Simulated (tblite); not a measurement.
## Cd2TeS: one setting at a time in tblite

Simulated with tblite 0.8.0. This is a test of settings. The cell was built from a prototype and was relaxed with r2SCAN in plane waves (unnamed code). It may be hypothetical. All runs are without spin polarisation.

Space group R3m (No. 160), trigonal; a = 4.394 Å, c = 21.608 Å in the conventional setting, 30.11 Å³ an atom. S is surrounded by 4 Cd at 2.54–2.63 Å; Te is surrounded by 4 Cd at 2.78–2.83 Å; Cd is surrounded by 3 S at 2.63 Å and 1 Te at 2.83 Å; Cd is surrounded by 1 S at 2.54 Å and 3 Te at 2.78 Å.

The base run uses GFN1-xTB on a cluster of 108 atoms.

```python
import json
from ase import Atoms
from ase.build import make_supercell
from ase.units import Bohr, GPa, Hartree
from tblite.interface import Calculator

atoms = Atoms(['S', 'Te', 'Cd', 'Cd'],
              cell=[[2.19697798, 1.26842583, 7.20281926], [-2.19697798, 1.26842583, 7.20281926], [0.0, -2.53685166, 7.20281926]],
              scaled_positions=[[-0.001318466, -0.001318466, -0.001318466], [0.502022913, 0.502022913, 0.502022913], [0.633165908, 0.633165908, 0.633165908], [0.116129645, 0.116129645, 0.116129645]],
              pbc=True)
cluster = make_supercell(atoms, [[0, 3, -3], [3, -3, 0], [-1, -1, -1]])
calc = Calculator('GFN1-xTB', cluster.numbers, cluster.positions / Bohr, lattice=cluster.cell[:] / Bohr, periodic=cluster.pbc)
calc.set('temperature', 0.02 / Hartree)
calc.set('max-iter', 150)
res = calc.singlepoint()
levels = res.get('orbital-energies') * Hartree
nv = round(res.get('orbital-occupations').sum() / 2)
cells = len(cluster) // len(atoms)
out = {'energy_per_cell': res.get('energy') * Hartree / cells, 'homo': levels[nv - 1], 'lumo': levels[nv],
       'stress': (-res.get('virial') * Hartree / cluster.get_volume() / GPa).tolist(), 'charges': res.get('charges')[:len(atoms)].tolist(), 'electrons': 2 * nv / cells}
json.dump(out, open('results.json', 'w'))
for key, value in out.items():
    print(key, value)
```

Command: `python run.py`. It took 6 s on 1 thread of Arm Neoverse V2 (shared host), peak memory 0.17 GiB.

It converged with no gap at the points read and a pressure of 2.80 GPa (positive in compression). xTB was fitted to molecules, so gaps, charges and pressures of solids can be far off.

Each further run moved one setting: temperature (electronic temperature in eV); mixer-damping (damping of the charge mixer); accuracy (scale of the thresholds); cluster (size of the cluster in conventional cells). Changes are from the base run, which isn't itself converged in every setting; energies of another Hamiltonian, functional, basis or charge aren't compared, and those at a high electronic temperature are mostly its entropy term.

```json
{"setting": "temperature = 0.3", "how it ended": "converged", "gap change (eV)": "0.00", "energy change (meV/atom)": "-26.2", "pressure change (GPa)": "0.24", "time (s)": "4.9"}
{"setting": "mixer-damping = 0.1", "how it ended": "converged", "gap change (eV)": "0.00", "energy change (meV/atom)": "0.0", "pressure change (GPa)": "0.00", "time (s)": "5.6"}
{"setting": "accuracy = 0.01", "how it ended": "converged", "gap change (eV)": "0.00", "energy change (meV/atom)": "0.0", "pressure change (GPa)": "0.00", "time (s)": "6.6"}
{"setting": "mixer-damping = 1.0 (poor on purpose)", "how it ended": "converged", "gap change (eV)": "0.00", "energy change (meV/atom)": "0.0", "pressure change (GPa)": "0.00", "time (s)": "6"}
{"setting": "cluster = 1x1x1 (poor on purpose)", "how it ended": "converged", "gap change (eV)": "0.00", "energy change (meV/atom)": "2462.8", "pressure change (GPa)": "20.86", "time (s)": "0.72"}
```

mixer-damping = 0.1 changes nothing that matters here. accuracy = 0.01 changes nothing that matters here. mixer-damping = 1.0 changes nothing that matters here.

Spin-orbit coupling is left out, which matters wherever the heavy atoms make up the band edges.
